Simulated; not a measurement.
# LiV4O10: the cost of one run

Method: DFT PBE+D3(BJ), scalar-relativistic, plane waves, PAW.

**1. Starting point**

It takes space group Pmm2 (No. 25, orthorhombic). Conventional cell: a = 3.622 Å, b = 11.489 Å, c = 4.727 Å, α = 90.00°, β = 90.00°, γ = 90.00°. Li (site symmetry mm2) is surrounded by 4 O at 2.17 to 2.38 Å. V (site symmetry m) has 5 O at 1.64 to 2.02 Å as nearest neighbours. O (site symmetry m) is surrounded by 1 V at 1.64 Å. O (site symmetry mm2) has 2 V at 1.85 Å and 2 Li at 2.17 Å as nearest neighbours. O (site symmetry mm2) has 2 V at 1.85 Å as nearest neighbours. O (site symmetry m) has 3 V at 1.94 to 2.02 Å and 1 Li at 2.38 Å as nearest neighbours. Only part of the 9 independent sites is listed.

Coordinates:

```
Li V O
1.0
     3.62220    0.00000    0.00000
     0.00000   11.48918    0.00000
     0.00000    0.00000    4.72743
Li V O
1 4 10
Direct
  0.50000 0.00000 0.21520
  0.50000 0.65069 0.39247
  0.00000 0.84931 0.60753
  0.50000 0.34931 0.39247
  0.00000 0.15069 0.60753
  0.50000 0.63109 0.04856
  0.00000 0.00000 0.46812
  0.00000 0.86891 0.95144
  0.50000 0.50000 0.53188
  0.00000 0.13109 0.95144
  0.50000 0.36891 0.04856
  0.50000 0.82276 0.47556
  0.50000 0.17724 0.47556
  0.00000 0.67724 0.52444
  0.00000 0.32276 0.52444
```

**2. Relaxing cell and atoms: LiV4O10, moments ++++**

The input, input.yaml:

```yaml
crystal:
  lattice:
    - [3.62219515, 0.0, 0.0]
    - [0.0, 11.4891817, 0.0]
    - [0.0, 0.0, 4.72743159]
  atoms:
    - { symbol: Li, position: [0.5, 0.0, 0.21520115] }
    - { symbol: V, position: [0.5, 0.65068703, 0.39246659], spin: 0.5 }
    - { symbol: V, position: [0.0, 0.84931297, 0.60753341], spin: 0.5 }
    - { symbol: V, position: [0.5, 0.34931297, 0.39246659], spin: 0.5 }
    - { symbol: V, position: [0.0, 0.15068703, 0.60753341], spin: 0.5 }
    - { symbol: O, position: [0.5, 0.63109232, 0.04856193] }
    - { symbol: O, position: [0.0, 0.0, 0.46811745] }
    - { symbol: O, position: [0.0, 0.86890768, 0.95143807] }
    - { symbol: O, position: [0.5, 0.5, 0.53188255] }
    - { symbol: O, position: [0.0, 0.13109232, 0.95143807] }
    - { symbol: O, position: [0.5, 0.36890768, 0.04856193] }
    - { symbol: O, position: [0.5, 0.82276365, 0.47555745] }
    - { symbol: O, position: [0.5, 0.17723635, 0.47555745] }
    - { symbol: O, position: [0.0, 0.67723635, 0.52444255] }
    - { symbol: O, position: [0.0, 0.32276365, 0.52444255] }
magnetization:
  spin_polarized: true
scf:
  occupations: { method: gaussian, width: 0.05 }
output:
  forces: true
  stress: true
  eigenvalues: true
  populations: true
  write_density: true
  write_potential: true
  elf: true
  volumetric_format: npy
kpoints:
  mp_grid: { grid: [10, 4, 8] }
hamiltonian:
  xc: pbe
  dispersion: d3bj
relax:
  f_tol: 0.01
  adjacent_minimum: "off"
  cell: { stress_tol: 0.05 }
```

The run is started by

```
> dft run input.yaml --threads 4 --pin off --max-ram 12288MiB --backend cpu --events-out ev --progress --plain --runs-dir out
```

What time and memory should one allow on 4 threads of Arm Neoverse V1, shared host?

About 42 min, with a peak of 2.3 GiB.
